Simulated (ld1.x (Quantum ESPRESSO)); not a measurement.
# A PAW potential for mendelevium, from input to tests

Task: generate the file, and judge it by its errors in other configurations, its logarithmic derivatives, its ghosts and its cutoff.

Method: ld1.x (Quantum ESPRESSO) 7.5, PW91, scalar-relativistic.

5 further runs of the same task are left out: 5 that didn't finish.

### Step 1. The atom and the settings

Typed settings, in words:

| Item | Value |
| --- | --- |
| element | mendelevium (Md, Z = 101) |
| type | PAW |
| frozen core | [Xe] 4f14 5d10 6s2 |
| valence charge | 21 |
| reference configuration | 5f13 6p6 6d0 7s2 7p0 |
| partial waves | 7s (bound): rcut 3.30, rcutus 3.50 bohr; 7s channel at 0.4 Ry: rcut 3.30, rcutus 3.50 bohr; 6p (bound): rcut 2.25, rcutus 3.05 bohr; 7p (bound, empty): rcut 2.25, rcutus 3.05 bohr; 6d (bound, empty): rcut 4.10, rcutus 4.55 bohr; 6d channel at 1.4 Ry: rcut 4.10, rcutus 4.55 bohr; 5f (bound): rcut 1.00, rcutus 1.05 bohr; 5f channel at 1.85 Ry: rcut 1.00, rcutus 1.05 bohr |
| local potential | all-electron potential smoothed inside 3.40 bohr (lloc = -1) |
| core correction | Bessel-smoothed model core inside 0.55 bohr |
| augmentation charge | BESSEL, radius 0.90 bohr |

The outer shells as boxes (Hund's rule for the drawing; the calculation is spin-unpolarised):

```
[Xe] core
4f [↑↓][↑↓][↑↓][↑↓][↑↓][↑↓][↑↓]
5d [↑↓][↑↓][↑↓][↑↓][↑↓]
6s [↑↓]
5f [↑↓][↑↓][↑↓][↑↓][↑↓][↑↓][↑ ]
6p [↑↓][↑↓][↑↓]
6d [  ][  ][  ][  ][  ]
7s [↑↓]
7p [  ][  ][  ]
```

An earlier all-electron run gives the scale for the radii.

All-electron outer shells of the reference configuration (PW91, scalar-relativistic, ld1.x):

```json
{"shell": "5d", "level (eV)": "-141.55", "outermost node (bohr)": "0.37", "outermost maximum (bohr)": "0.67"}
{"shell": "6s", "level (eV)": "-62.08", "outermost node (bohr)": "0.65", "outermost maximum (bohr)": "1.12"}
{"shell": "6p", "level (eV)": "-25.31", "outermost node (bohr)": "0.75", "outermost maximum (bohr)": "1.38"}
{"shell": "5f", "level (eV)": "-5.43", "outermost node (bohr)": "0.36", "outermost maximum (bohr)": "0.81"}
{"shell": "7s", "level (eV)": "-4.13", "outermost node (bohr)": "1.47", "outermost maximum (bohr)": "3.15"}
{"shell": "7p", "level (eV)": "-0.85", "outermost node (bohr)": "1.97", "outermost maximum (bohr)": "5.07"}
{"shell": "6d", "level (eV)": "-0.42", "outermost node (bohr)": "0.89", "outermost maximum (bohr)": "2.45"}
```

### Step 2. The generation run

Contents of Md.in:

```
 &input
   title='Md', zed=101., rel=1, dft='PW91', iswitch=3,
   config='[Rn] 5f13 6d0 7s2 7p0',
   nld=4, rlderiv=4.95, eminld=-4.0, emaxld=5.0, deld=0.02
 /
 &inputp
   pseudotype=3, lpaw=.true., tm=.true., lloc=-1, rcloc=3.40,
   nlcc=.true., new_core_ps=.true., rcore=0.55,
   which_augfun='BESSEL', rmatch_augfun=0.90,
   file_pseudopw='Md.UPF', file_wfcaegen='ae.wfc', file_wfcncgen='nc.wfc', file_beta='beta', file_chi='chi', file_wfcusgen='us.wfc'
 /
8
7S  1  0   2.00   0.00  3.30  3.50  0.0
7S  1  0   0.00   0.40  3.30  3.50  0.0
6P  2  1   6.00   0.00  2.25  3.05  0.0
7P  3  1   0.00   0.00  2.25  3.05  0.0
6D  3  2   0.00   0.00  4.10  4.55  0.0
6D  3  2   0.00   1.40  4.10  4.55  0.0
5F  4  3  13.00   0.00  1.00  1.05  0.0
5F  4  3   0.00   1.85  1.00  1.05  0.0
 &test
   configts(1)='5f13 6p6 6d0 7s2 7p0'
 /
```

Started as:

```sh
ld1.x < Md.in > Md.out
```

What the program wrote to Md.out (without the banner and most projector matrices):

```text
     Program LD1 v.7.5
     --------------------------- All-electron run ----------------------------

     Md
     scalar relativistic calculation

     atomic number is101.00
     dft =PW91   lsd =0 sic =0 latt =0  beta=0.20 tr2=1.0E-14
     Exchange-correlation= PW91
                           (   1   4   2   2   0   0   0)
     mesh =1299 r(mesh) = 100.47204 a.u. xmin = -7.00 dx = 0.01250
     1 Ry =  13.60569312 eV, c = 137.03599908

     n l     nl                  e(Ry)          e(Ha)          e(eV)
     1 0     1S 1( 2.00)    -10782.4224     -5391.2112   -146702.3304
     2 0     2S 1( 2.00)     -2091.9469     -1045.9734    -28462.3869
     2 1     2P 1( 6.00)     -1668.1861      -834.0931    -22696.8283
     3 0     3S 1( 2.00)      -543.1910      -271.5955     -7390.4899
     3 1     3P 1( 6.00)      -428.1962      -214.0981     -5825.9059
     4 0     4S 1( 2.00)      -145.4628       -72.7314     -1979.1221
     4 1     4P 1( 6.00)      -108.1205       -54.0602     -1471.0537
     3 2     3D 1(10.00)      -343.6832      -171.8416     -4676.0482
     5 0     5S 1( 2.00)       -33.4749       -16.7374      -455.4486
     5 1     5P 1( 6.00)       -21.4799       -10.7400      -292.2493
     4 2     4D 1(10.00)       -75.9161       -37.9580     -1032.8906
     6 0     6S 1( 2.00)        -4.5626        -2.2813       -62.0776
     5 2     5D 1(10.00)       -10.4038        -5.2019      -141.5510
     4 3     4F 1(14.00)       -43.5552       -21.7776      -592.5990
     6 1     6P 1( 6.00)        -1.8606        -0.9303       -25.3150
     5 3     5F 1(13.00)        -0.3992        -0.1996        -5.4312
     6 2     6D 1( 0.00)        -0.0307        -0.0154        -0.4180
     7 0     7S 1( 2.00)        -0.3037        -0.1519        -4.1321
     7 1     7P 1( 0.00)        -0.0625        -0.0312        -0.8499

     final scf error:  5.4E-15 reached in  43 iterations

     Etot =  -71313.198389 Ry,  -35656.599194 Ha, -970265.492897 eV

     Ekin =   88193.677020 Ry,   44096.838510 Ha, 1199936.104918 eV
     Encl = -184554.747967 Ry,  -92277.373983 Ha,-2510995.265229 eV
     Eh   =   26176.055508 Ry,   13088.027754 Ha,  356143.378410 eV
     Exc  =   -1128.182949 Ry,    -564.091475 Ha,  -15349.710996 eV

     normalization and overlap integrals

     s(1S/1S) =  1.000000  <r> =   0.0118  <r2> =    0.0002  r(max) =   0.0067
     s(2S/2S) =  1.000000  <r> =   0.0494  <r2> =    0.0029  r(max) =   0.0412
     s(2P/2P) =  1.000000  <r> =   0.0475  <r2> =    0.0028  r(max) =   0.0368
     s(3S/3S) =  1.000000  <r> =   0.1278  <r2> =    0.0188  r(max) =   0.1176
     s(3P/3P) =  1.000000  <r> =   0.1346  <r2> =    0.0211  r(max) =   0.1237
     s(4S/4S) =  1.000000  <r> =   0.2743  <r2> =    0.0849  r(max) =   0.2618
     s(4P/4P) =  1.000000  <r> =   0.3003  <r2> =    0.1023  r(max) =   0.2858
     s(3D/3D) =  1.000000  <r> =   0.1231  <r2> =    0.0177  r(max) =   0.1013
     s(5S/5S) =  1.000000  <r> =   0.5551  <r2> =    0.3444  r(max) =   0.5339
     s(5P/5P) =  1.000000  <r> =   0.6320  <r2> =    0.4483  r(max) =   0.5974
     s(4D/4D) =  1.000000  <r> =   0.3102  <r2> =    0.1106  r(max) =   0.2893
     s(6S/6S) =  1.000000  <r> =   1.2265  <r2> =    1.6837  r(max) =   1.1161
     s(5D/5D) =  1.000000  <r> =   0.7293  <r2> =    0.6041  r(max) =   0.6686
     s(4F/4F) =  1.000000  <r> =   0.2995  <r2> =    0.1041  r(max) =   0.2460
     s(6P/6P) =  1.000000  <r> =   1.5879  <r2> =    2.8574  r(max) =   1.3804
     s(5F/5F) =  1.000000  <r> =   1.0904  <r2> =    1.4966  r(max) =   0.8064
     s(6D/6D) =  1.000000  <r> =   4.4762  <r2> =   26.6987  r(max) =   2.4532
     s(7S/7S) =  1.000000  <r> =   3.7959  <r2> =   16.4955  r(max) =   3.1499
     s(7P/7P) =  1.000000  <r> =   6.4117  <r2> =   47.5945  r(max) =   5.0651

     ------------------------ End of All-electron run ------------------------

     --------------------- Generating PAW atomic setup --------------------

      Generating local potential from pseudized AE potential:
      Matching radius rcloc =   3.4000

      Local pseudo, rcloc= 3.438 Estimated cut-off energy=     2.04 Ry

      Computing core charge for nlcc:

       r > 0.55 : true rho core
      Core charge pseudized with two Bessel functions
      Integrated core pseudo-charge :  33.39
      Wfc-us  7S rcutus= 3.525  Estimated cut-off energy=     3.71 Ry
      Wfc-us  7S rcutus= 3.525  Estimated cut-off energy=     5.35 Ry
      Wfc-us  6P rcutus= 3.034  Estimated cut-off energy=     9.58 Ry
      Wfc-us  7P rcutus= 3.034  Estimated cut-off energy=    17.92 Ry
      Wfc-us  6D rcutus= 4.526  Estimated cut-off energy=     5.56 Ry
      Wfc-us  6D rcutus= 4.526  Estimated cut-off energy=     6.24 Ry
      Wfc-us  5F rcutus= 1.062  Estimated cut-off energy=   138.49 Ry
      Wfc-us  5F rcutus= 1.062  Estimated cut-off energy=   147.07 Ry

     Required augmentation: BESSEL   radius:    0.900000
     Suggested rho cutoff for augmentation: 189.82 Ry

     Estimated PAW energy =-1378.120166 Ryd

     The PAW screened D coefficients
     0.50987     0.47539     0.00000     0.00000     0.00000     0.00000
     0.00000     0.00000
     0.47539     0.45028     0.00000     0.00000     0.00000     0.00000
     0.00000     0.00000
     0.00000     0.00000    -1.87646    -0.29339     0.00000     0.00000
     0.00000     0.00000
     0.00000     0.00000    -0.29339    -0.58012     0.00000     0.00000
     0.00000     0.00000
     0.00000     0.00000     0.00000     0.00000    -0.09878     0.04455
     0.00000     0.00000
     0.00000     0.00000     0.00000     0.00000     0.04455     0.19537
     0.00000     0.00000
     0.00000     0.00000     0.00000     0.00000     0.00000     0.00000
   -14.43403    -8.64124
     0.00000     0.00000     0.00000     0.00000     0.00000     0.00000
    -8.64124    -6.17789

     The PAW descreened D coefficients (US)
    -3.02817    -2.82238     0.00000     0.00000     0.00000     0.00000
     0.00000     0.00000
    -2.82238    -2.64769     0.00000     0.00000     0.00000     0.00000
     0.00000     0.00000
     0.00000     0.00000     5.68455    -2.89298     0.00000     0.00000
     0.00000     0.00000
     0.00000     0.00000    -2.89298    -3.45337     0.00000     0.00000
     0.00000     0.00000
     0.00000     0.00000     0.00000     0.00000     4.22340     3.75140
     0.00000     0.00000
     0.00000     0.00000     0.00000     0.00000     3.75140     1.17485
     0.00000     0.00000
     0.00000     0.00000     0.00000     0.00000     0.00000     0.00000
   -12.28899    -7.20709
     0.00000     0.00000     0.00000     0.00000     0.00000     0.00000
    -7.20709    -5.17053

     ------------------- End of pseudopotential generation -------------------

     [... the all-electron block is printed once more ...]


     Computing logarithmic derivative in   4.97114
     Computing logarithmic derivative in   4.97114
     Computing the partial wave expansion
     R is outside the sphere for l=    0 j= 0.00
     R is outside the sphere for l=    0 j= 0.00
     R is outside the sphere for l=    1 j= 0.00
     R is outside the sphere for l=    1 j= 0.00
     R is outside the sphere for l=    2 j= 0.00
     R is outside the sphere for l=    2 j= 0.00
     R is outside the sphere for l=    3 j= 0.00
     R is outside the sphere for l=    3 j= 0.00

     ---------------------- Testing the pseudopotential ----------------------

     Md
     scalar relativistic calculation

     atomic number is101.00   valence charge is 21.00
     dft = SLA  PW   GGX  GGC   lsd =0 sic =0 latt =0  beta=0.20 tr2=1.0E-14
     mesh =1299 r(mesh) = 100.47204 xmin = -7.00 dx = 0.01250

     n l     nl             e AE (Ry)        e PS (Ry)    De AE-PS (Ry)
     4 3     5F   1(13.00)       -0.39918       -0.39919        0.00000
     2 1     6P   1( 6.00)       -1.86062       -1.86062        0.00000
     3 2     6D   1( 0.00)       -0.03073       -0.03073        0.00000
     1 0     7S   1( 2.00)       -0.30370       -0.30370        0.00000
     3 1     7P   1( 0.00)       -0.06247       -0.06247        0.00000

     eps = 4.9E-15  iter =  9

     Etot =  -71313.198389 Ry,  -35656.599194 Ha, -970265.492897 eV
     Etotps = -1378.120166 Ry,    -689.060083 Ha,  -18750.280071 eV

     Ekin =     649.440508 Ry,     324.720254 Ha,    8836.088253 eV
     Encl =   -1187.847734 Ry,    -593.923867 Ha,  -16161.491750 eV
     Ehrt =     288.470008 Ry,     144.235004 Ha,    3924.834400 eV
     Ecxc =   -1128.182948 Ry,    -564.091474 Ha,  -15349.710974 eV
     (Ecc =    -123.366158 Ry,     -61.683079 Ha,   -1678.482085 eV)

     ---------------------- End of pseudopotential test ----------------------
```

It took 5.2 s on 1 thread, shared host. (Generation and the later configuration tests together.)

Partial waves on a coarse radial grid (AE all-electron, PS pseudo):

```
r (bohr)    5f AE   5f PS
   0.228  -0.5247  0.0414
   0.455   0.4234  0.4086
   0.682   0.9864  0.9270
   0.910   1.0136  1.0181
   1.138   0.8614  0.8614
   1.365   0.6896  0.6896
   1.592   0.5419  0.5419
   1.820   0.4242  0.4242
   2.047   0.3336  0.3336
   2.275   0.2637  0.2637
   2.502   0.2104  0.2104
   2.730   0.1689  0.1689
   2.958   0.1367  0.1367
   3.185   0.1115  0.1115
   3.412   0.0915  0.0915
   3.640   0.0755  0.0755
   3.868   0.0626  0.0626
   4.095   0.0521  0.0521
   4.322   0.0435  0.0435
   4.550   0.0364  0.0364
   4.778   0.0305  0.0305
   5.005   0.0256  0.0256
   5.232   0.0215  0.0215
   5.460   0.0181  0.0181
   5.688   0.0153  0.0153
   5.915   0.0129  0.0129
```

[end of part 1 of 2]
